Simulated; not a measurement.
# Zn2CdSe3: one candidate of a structure search

Aim: relax a trial structure of Zn2CdSe3 and see where it ends.

Method: DFT PBE, scalar-relativistic, plane waves, PAW.

## Step 1: Starting point

It takes space group I4/mmm (No. 139, tetragonal). The conventional cell has a = 5.704 Å, b = 5.704 Å, c = 8.885 Å, α = 90.00°, β = 90.00°, γ = 90.00°. Zn (site symmetry mmm) is surrounded by 2 Cd at 2.85 Å and 2 Se at 2.85 Å. Cd (site symmetry 4/mmm) is surrounded by 2 Se at 2.31 Å. Around Se (site symmetry 4mm) lie 1 Se at 2.13 Å and 1 Cd at 2.31 Å. Around Se (site symmetry 4/mmm) lie 2 Se at 2.13 Å and 4 Zn at 2.85 Å.

Coordinates:

```cif
data_structure
_symmetry_space_group_name_H-M 'I4/mmm'
_symmetry_Int_Tables_number 139
_cell_length_a 5.7037
_cell_length_b 5.7037
_cell_length_c 8.8846
_cell_angle_alpha 90.000
_cell_angle_beta 90.000
_cell_angle_gamma 90.000
_cell_volume 289.03
loop_
_atom_site_label
_atom_site_type_symbol
_atom_site_symmetry_multiplicity
_atom_site_Wyckoff_symbol
_atom_site_fract_x
_atom_site_fract_y
_atom_site_fract_z
_atom_site_occupancy
Zn1 Zn 4 c 0.00000 0.50000 0.00000 1
Cd1 Cd 2 a 0.00000 0.00000 0.00000 1
Se1 Se 4 e 0.50000 0.50000 0.23954 1
Se2 Se 2 b 0.50000 0.50000 0.00000 1
```

A structure generator made this guess: random cell by space group and Wyckoff sites (I4/mmm, No. 139). The dimensions are guesses.

## Step 2: A first look at the guess

Input file input.yaml:

```yaml
crystal:
  lattice:
    - [-2.85184957, 2.85184957, 4.44228669]
    - [2.85184957, -2.85184957, 4.44228669]
    - [2.85184957, 2.85184957, -4.44228669]
  atoms:
    - { symbol: Zn, position: [0.5, 0.0, 0.5] }
    - { symbol: Zn, position: [0.0, 0.5, 0.5] }
    - { symbol: Cd, position: [0.0, 0.0, 0.0] }
    - { symbol: Se, position: [0.73953906, 0.73953906, 0.0] }
    - { symbol: Se, position: [0.26046094, 0.26046094, 0.0] }
    - { symbol: Se, position: [0.5, 0.5, 0.0] }
basis:
  ecutwfc: 420
kpoints:
  mp_grid: { grid: [4, 4, 4] }
hamiltonian:
  xc: pbe
scf:
  occupations: { method: gaussian, width: 0.1 }
  lower_state_search: "off"
output:
  forces: true
  stress: true
  eigenvalues: true
```

Launch:

```console
$ dft run input.yaml --threads 1 --pin off --max-ram 2560MiB --backend cpu --events-out ev --progress --plain --runs-dir out
```

Log, shortened:

```text
[...]
SCF converged after 8 iterations
Free energy (F): -31295.130759 eV
[...]
E sigma→0 (E₀):  -31295.123012 eV
Entropy (-TS):   -0.015495 eV (-2.582 meV/atom)
Fermi energy:    8.019078 eV
[...]
--- Forces (eV/Å), atoms counted from 1 ---
  atom   1  Zn     0.00000000     0.00000000     0.00000000
  atom   2  Zn     0.00000000     0.00000000     0.00000000
  atom   3  Cd    -0.00000000     0.00000000     0.00000000
  atom   4  Se     0.00000000     0.00000000     3.58516561
  atom   5  Se     0.00000000     0.00000000    -3.58516561
  atom   6  Se     0.00000000     0.00000000     0.00000000
[...]
--- Stress (GPa, compression-positive) ---
       -0.479484       0.000000       0.000000
        0.000000      -0.479484       0.000000
        0.000000       0.000000      44.488964
  P = ⅓ Tr σ = 14.5100 GPa (145.100 kbar)
--- Band table (eV; the first three rows and the last of 13) ---
[...]
```

Run time: 7.2 s. Hardware: 1 thread of Arm Neoverse V2, shared host; peak memory 0.46 GiB.

From the probe: pressure 14.5 GPa, largest force 3.59 eV/Å, gap on this mesh none (metal). A cheap, loose relaxation comes first.

(Part 1 of 4 ends here.)
